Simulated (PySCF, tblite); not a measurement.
**C5H10BrFGe: geometry, infrared bands and NMR shifts**

Wanted: the infrared bands and NMR shifts of C5H10BrFGe (`[F][Ge@H]1[CH2]C[C@H](Br)C[CH2]1`), by calculation.

The runs use tblite 0.8.0 and PySCF 2.14.0, with density-fitted response routines of our own; the level of theory stands in each step. All values are computed, except where a source is named. Atoms count from 0, in the outputs and in this text.

## Step 1: Starting geometry

18 atoms, charge 0, multiplicity 1; geometry from: force field or distance geometry start.

Bonds of the start (Å): F0–Ge1 1.77, Ge1–C2 1.97, C2–C3 1.51, C3–C4 1.50, C4–Br5 1.94, C4–C6 1.52, C6–C7 1.52, C7–Ge1 1.94, Ge1–H8 1.53, C2–H9 1.11, C2–H10 1.08, C3–H11 1.11, C3–H12 1.13, C4–H13 1.12, C6–H14 1.12, C6–H15 1.10, C7–H16 1.10, C7–H17 1.09.

## Step 2: Relaxing the molecule with GFN2-xTB

What the job is given:

```
{"job": {"kind": "relax", "xc": "GFN2-xTB", "basis": "xTB"}, "charge": 0, "multiplicity": 1}
F      0.335300     1.937300     2.007300
Ge     0.389900     1.643000     0.258700
C      1.665500     0.194400    -0.135000
C      1.008900    -1.098300     0.302500
C     -0.343500    -1.332700    -0.299900
Br    -0.211000    -1.060700    -2.217000
C     -1.421300    -0.451800     0.307900
C     -1.332500     0.939100    -0.303100
H      0.733600     2.933100    -0.496200
H      1.798300     0.178100    -1.239200
H      2.582200     0.359500     0.420800
H      1.667900    -1.929200    -0.037100
H      0.871500    -1.137400     1.420100
H     -0.697400    -2.382200    -0.164700
H     -1.147700    -0.359800     1.394400
H     -2.436600    -0.862500     0.189700
H     -1.296200     0.860500    -1.401000
H     -2.175700     1.575900    -0.019900
```

Started as:

```
$ OMP_NUM_THREADS=1 python probes_run.py task.json out
```

The driver reads the jobs from task.json and runs them one after another.

Log:

```text
step      E/eV     max force
  0    -723.20988    1.385
  1    -723.33302    0.882
  2    -723.42484    0.680
  3    -723.49315    0.644
  4    -723.54511    0.538
  5    -723.57402    0.352
  6    -723.59894    0.371
  7    -723.62127    0.339
  8    -723.64066    0.401
  9    -723.65784    0.300
 10    -723.67263    0.292
 11    -723.68534    0.268
 12    -723.69702    0.305
 13    -723.70632    0.272
 14    -723.71146    0.124
 15    -723.71393    0.107
 16    -723.71548    0.100
 17    -723.71701    0.123
 18    -723.71878    0.118
 19    -723.72067    0.141
 20    -723.72249    0.138
 21    -723.72408    0.127
 22    -723.72532    0.087
 23    -723.72615    0.067
 24    -723.72662    0.059
 25    -723.72702    0.054
 26    -723.72749    0.070
 27    -723.72806    0.065
 28    -723.72853    0.056
 29    -723.72880    0.031
 30    -723.72898    0.037
 31    -723.72918    0.044
 32    -723.72947    0.056
 33    -723.72983    0.056
 34    -723.73023    0.049
 35    -723.73063    0.058
 36    -723.73100    0.053
 37    -723.73131    0.050
 38    -723.73155    0.051
 39    -723.73176    0.042
 40    -723.73197    0.042
 41    -723.73215    0.031
 42    -723.73228    0.021
 43    -723.73235    0.018
 44    -723.73240    0.015
 45    -723.73245    0.015
 46    -723.73249    0.015
 47    -723.73252    0.013
 48    -723.73254    0.015
 49    -723.73256    0.010
```

Relaxation path: (not every step is listed)

```
step  energy from step 0 (eV)  largest force (eV/Å)
   0                   0.0000                1.3850
   1                  -0.1231                0.8820
   2                  -0.2150                0.6798
   3                  -0.2833                0.6444
   4                  -0.3352                0.5377
   5                  -0.3641                0.3519
   6                  -0.3891                0.3707
   7                  -0.4114                0.3385
   8                  -0.4308                0.4006
  11                  -0.4755                0.2680
  14                  -0.5016                0.1244
  17                  -0.5071                0.1235
  20                  -0.5126                0.1380
  23                  -0.5163                0.0672
  26                  -0.5176                0.0702
  29                  -0.5189                0.0305
  32                  -0.5196                0.0564
  35                  -0.5208                0.0576
  38                  -0.5217                0.0509
  41                  -0.5223                0.0306
  44                  -0.5225                0.0154
  45                  -0.5226                0.0153
  46                  -0.5226                0.0146
  47                  -0.5226                0.0135
  48                  -0.5227                0.0146
  49                  -0.5227                0.0098
```

Close pairs (by a distance rule), those that changed most:

```
  bond  before (Å)  after (Å)  change (Å)
Ge1–C7       1.944      1.984      +0.040
C3–H12       1.127      1.095      -0.032
C4–Br5       1.941      1.970      +0.029
C6–H14       1.124      1.095      -0.029
 C3–C4       1.499      1.526      +0.027
 C2–H9       1.112      1.090      -0.023
C4–H13       1.116      1.094      -0.022
C3–H11       1.114      1.095      -0.018
```

The end geometry stands in the next job.

## Step 3: Vibrational analysis with GFN2-xTB

What the job is given:

```
{"job": {"kind": "ir", "xc": "GFN2-xTB", "basis": "xTB"}, "charge": 0, "multiplicity": 1}
F      0.433861     1.941665     1.892299
Ge     0.430902     1.704031     0.134943
C      1.695780     0.203195    -0.155907
C      1.041117    -1.098104     0.306556
C     -0.343105    -1.372326    -0.273187
Br    -0.265800    -1.339842    -2.241666
C     -1.458749    -0.456316     0.220461
C     -1.376757     0.990786    -0.263935
H      0.800973     3.093089    -0.345237
H      1.948964     0.139400    -1.213934
H      2.624225     0.356157     0.394486
H      1.698058    -1.937781     0.056383
H      0.932158    -1.077885     1.395865
H     -0.617018    -2.405347    -0.038058
H     -1.421618    -0.471181     1.314722
H     -2.421904    -0.880716    -0.082018
H     -1.556814     1.037362    -1.337821
H     -2.153034     1.580132     0.224393
```

Log:

```text
mode    cm-1     km/mol
  1      40.9      6.69
  2      89.5      2.69
  3     115.6     11.74
  4     212.5      2.60
  5     221.3      7.30
  6     239.3      4.43
  7     277.1     12.77
  8     306.4      7.02
  9     398.3      6.62
 10     456.8    119.66
 11     487.6     11.07
 12     533.5      7.65
 13     537.6     12.11
 14     603.0     63.52
 15     608.3    107.41
 16     668.8     36.78
 17     716.8     93.22
 18     798.6     64.67
 19     853.4      9.46
 20     896.6      0.84
 21     962.5      0.01
 22     974.2     15.29
 23    1071.9      1.29
 24    1087.7      0.02
 25    1122.1      3.92
 26    1130.2      0.23
 27    1178.1      2.12
 28    1195.5     13.00
 29    1220.3     51.19
 30    1267.9      0.24
 31    1279.6     10.40
 32    1294.4      1.85
 33    1340.8      0.01
 34    1352.5      6.41
 35    1444.8     12.40
 36    1445.0      9.63
 37    1469.8      9.40
 38    1483.0      5.46
 39    1872.3    461.20
 40    2933.9     12.54
 41    2936.5     16.22
 42    2942.9     48.14
 43    2950.8      6.62
 44    2954.9     37.25
 45    2975.5     18.90
 46    2977.7     46.42
 47    2986.5     32.26
 48    2988.9     12.54
```

The strongest bands and the atoms that carry them (share of the mass-weighted mode):

| cm⁻¹ | km/mol | atoms |
| --- | --- | --- |
| 457 | 119.7 | F0 78 %, Ge1 17 % |
| 603 | 63.5 | H8 75 % |
| 608 | 107.4 | H8 40 %, C7 12 %, C2 11 % |
| 717 | 93.2 | H10 19 %, H17 19 %, C2 14 %, C7 14 % |
| 799 | 64.7 | C4 25 %, C7 16 %, C2 16 %, H17 11 % |
| 1220 | 51.2 | H13 58 % |
| 1872 | 461.2 | H8 98 % |
| 2943 | 48.1 | H12 21 %, H14 19 %, H11 19 %, H13 16 % |

## Step 4: Shielding tensors: PBE0/pcSseg-1

The job, as its differences from that of step 3:

```diff
@@ -1,2 +1,2 @@
-{"job": {"kind": "ir", "xc": "GFN2-xTB", "basis": "xTB"}, "charge": 0, "multiplicity": 1}
+{"job": {"kind": "nmr", "xc": "PBE0", "basis": "pcSseg-1"}, "charge": 0, "multiplicity": 1}
 F      0.433861     1.941665     1.892299
```

Level: GIAO PBE0/pcSseg-1 NMR shielding, non-relativistic, gas phase.

Log:

```text
coarse grid: 70672 points
cycle   1  E = -4946.0503612956  dE = -1.142e+00  |g| = 1.281e+00  |ddm| = 3.951e+00
cycle   2  E = -4945.8932634739  dE =  1.571e-01  |g| = 1.514e+00  |ddm| = 1.574e+00
cycle   3  E = -4946.1777790549  dE = -2.845e-01  |g| = 3.051e-01  |ddm| = 1.157e+00
cycle   4  E = -4946.1900389517  dE = -1.226e-02  |g| = 9.447e-02  |ddm| = 2.289e-01
cycle   5  E = -4946.1912323299  dE = -1.193e-03  |g| = 1.809e-02  |ddm| = 7.293e-02
cycle   6  E = -4946.1912897989  dE = -5.747e-05  |g| = 3.917e-03  |ddm| = 1.690e-02
cycle   7  E = -4946.1912924817  dE = -2.683e-06  |g| = 1.513e-03  |ddm| = 4.446e-03
final grid: 147480 points
cycle   8  E = -4946.1913359420  dE =  4.513e-07  |g| = 2.055e-03  |ddm| = 3.571e-03
cycle   9  E = -4946.1913346522  dE =  1.290e-06  |g| = 3.045e-03  |ddm| = 4.674e-03
cycle  10  E = -4946.1913369030  dE = -2.251e-06  |g| = 2.201e-04  |ddm| = 2.938e-03
cycle  11  E = -4946.1913369121  dE = -9.111e-09  |g| = 1.753e-05  |ddm| = 1.932e-04
cycle  12  E = -4946.1913369122  dE = -5.093e-11  |g| = 6.657e-06  |ddm| = 2.104e-05
converged SCF energy = -4946.1913369122

GIAO shielding tensors (ppm)
atom      isotropic    diamagn.    paramagn.     s11        s22        s33       span
  0 F      419.219     476.052     -56.833    385.470    410.659    461.528     76.058
  1 Ge    1252.334    2752.580   -1500.245   1090.934   1233.798   1432.270    341.336
  2 C      168.803     250.608     -81.805    160.072    168.983    177.354     17.282
  3 C      151.078     246.270     -95.193    136.072    146.234    170.927     34.855
  4 C      118.712     246.022    -127.310     78.790    113.204    164.142     85.351
  5 Br    2335.302    3123.692    -788.390   1838.308   2205.356   2962.243   1123.935
  6 C      151.130     246.296     -95.165    136.197    146.229    170.965     34.769
  7 C      168.797     250.644     -81.847    160.039    169.052    177.300     17.261
  8 H       25.915      26.841      -0.926     18.506     21.456     37.784     19.278
  9 H       29.816      29.812       0.005     23.966     30.862     34.621     10.655
 10 H       30.281      28.835       1.445     25.088     27.360     38.394     13.306
 11 H       29.184      29.448      -0.264     23.745     27.350     36.457     12.712
 12 H       29.325      30.579      -1.254     25.374     27.423     35.179      9.805
 13 H       27.026      30.419      -3.394     21.941     25.468     33.667     11.726
 14 H       29.326      30.589      -1.263     25.388     27.425     35.165      9.777
 15 H       29.185      29.448      -0.262     23.736     27.348     36.472     12.735
 16 H       29.815      29.822      -0.007     23.961     30.887     34.597     10.636
 17 H       30.280      28.842       1.439     25.086     27.356     38.398     13.312
```

It took 59 s on 1 thread of Arm Neoverse V1, shared host; peak memory 1.1 GiB.

The references, computed at this level on geometries of the same kind, shield at (ppm): 1H TMS 31.72, 13C TMS 186.9, 19F CFCl3 170.9, 73Ge GeMe4 1331, 79Br HBr 2622. Their shielding less the atom's gives the shift. The references are single molecules in the gas phase, so shifts against H2O, NH3, PH3, H3PO4 or CFCl3 are not on the usual liquid scales and can be off by tens of ppm. Atoms listed in one row are averaged.

```
   atoms                                                     environment  σ (ppm)  δ (ppm)
      C4                                             sp3 CH bonded to Br    118.7     68.2
  C3, C6                                               sp3 CH2 in a ring    151.1     35.8
  C2, C7                                            sp3 CH2 bonded to Ge    168.8     18.1
      H8  hydrogen on a germanium bonded to 2 C, F, in a 6-membered ring    25.92     5.80
     H13                              hydrogen on an sp3 CH bonded to Br    27.03     4.69
H11, H15                                hydrogen on an sp3 CH2 in a ring    29.18     2.53
H12, H14                                hydrogen on an sp3 CH2 in a ring    29.33     2.39
 H9, H16                             hydrogen on an sp3 CH2 bonded to Ge    29.82     1.90
H10, H17                             hydrogen on an sp3 CH2 bonded to Ge    30.28     1.44
      F0                                           fluorine bonded to Ge    419.2   -248.3
     Ge1             germanium bonded to 2 C, F, H, in a 6-membered ring     1252       79
     Br5                                             bromine bonded to C     2335      287
```

The run also stored atomic charges by several schemes (e):

```csv
atoms,Mulliken,IAO,Hirshfeld,ESP fit
F0,-0.52,-0.55,-0.28,-0.37
Ge1,0.90,1.04,0.46,0.59
"C2, C7",-0.49,-0.52,-0.16,-0.30
"C3, C6",-0.15,-0.25,-0.07,-0.05
C4,-0.28,-0.13,0.01,-0.30
Br5,-0.15,-0.11,-0.03,-0.09
```

Mayer bond orders: F0–Ge1 0.77, Ge1–C2 0.93, C2–C3 1.02, C3–C4 1.00, C4–Br5 0.98, C4–C6 1.00, C6–C7 1.02, C7–Ge1 0.93.

Ring of atoms Ge1, C2, C3, C4, C6, C7: NICS(0) -0.8, NICS(1) -2.0, NICS(1)zz 1.8 ppm (means of both faces; NICS(1) differs between them: -3.5 and -0.5).

The two faces differ (NICS(1)zz -0.8 and 4.5 ppm).

## Step 5: Outcome

| quantity | value |
| --- | --- |
| strongest single infrared mode (GFN2-xTB) | 1872 cm⁻¹, 461 km/mol |
| zero-point energy (GFN2-xTB) | 85.6 kcal/mol |
| 13C shifts against TMS (PBE0/pcSseg-1, means over atoms taken as alike) | 68.2, 35.8, 18.1 ppm |
| 1H shifts against TMS (PBE0/pcSseg-1, means over atoms taken as alike) | 5.80, 4.69, 2.53, 2.39, 1.90, 1.44 ppm |
| 19F shifts against CFCl3 (PBE0/pcSseg-1) | -248.3 ppm |
| 73Ge shifts against GeMe4 (PBE0/pcSseg-1) | 79 ppm |
| 79Br shifts against HBr (PBE0/pcSseg-1) | 287 ppm |

The optimisation took 49 steps and gained 0.523 eV; among the close pairs (by a distance rule), Ge1–C7 changed most, from 1.944 to 1.984 Å. All 48 modes are real, so the xTB geometry is a minimum. The strongest single mode, at 1872 cm⁻¹, moves mainly H8. GFN2-xTB is a fitted tight-binding method: band positions and strengths are rough. Its intensities can rank the bands wrongly. C4 stands next to heavy halogen, whose spin-orbit shielding this run leaves out, so the computed shift lies too far downfield, most of all for carbon beside Br or I. At PBE0/pcSseg-1: The largest span, 1124 ppm, is at Br5, where the paramagnetic term is -788 ppm. Spin-orbit coupling is left out, which matters for shieldings and couplings at and beside the heavy atoms.
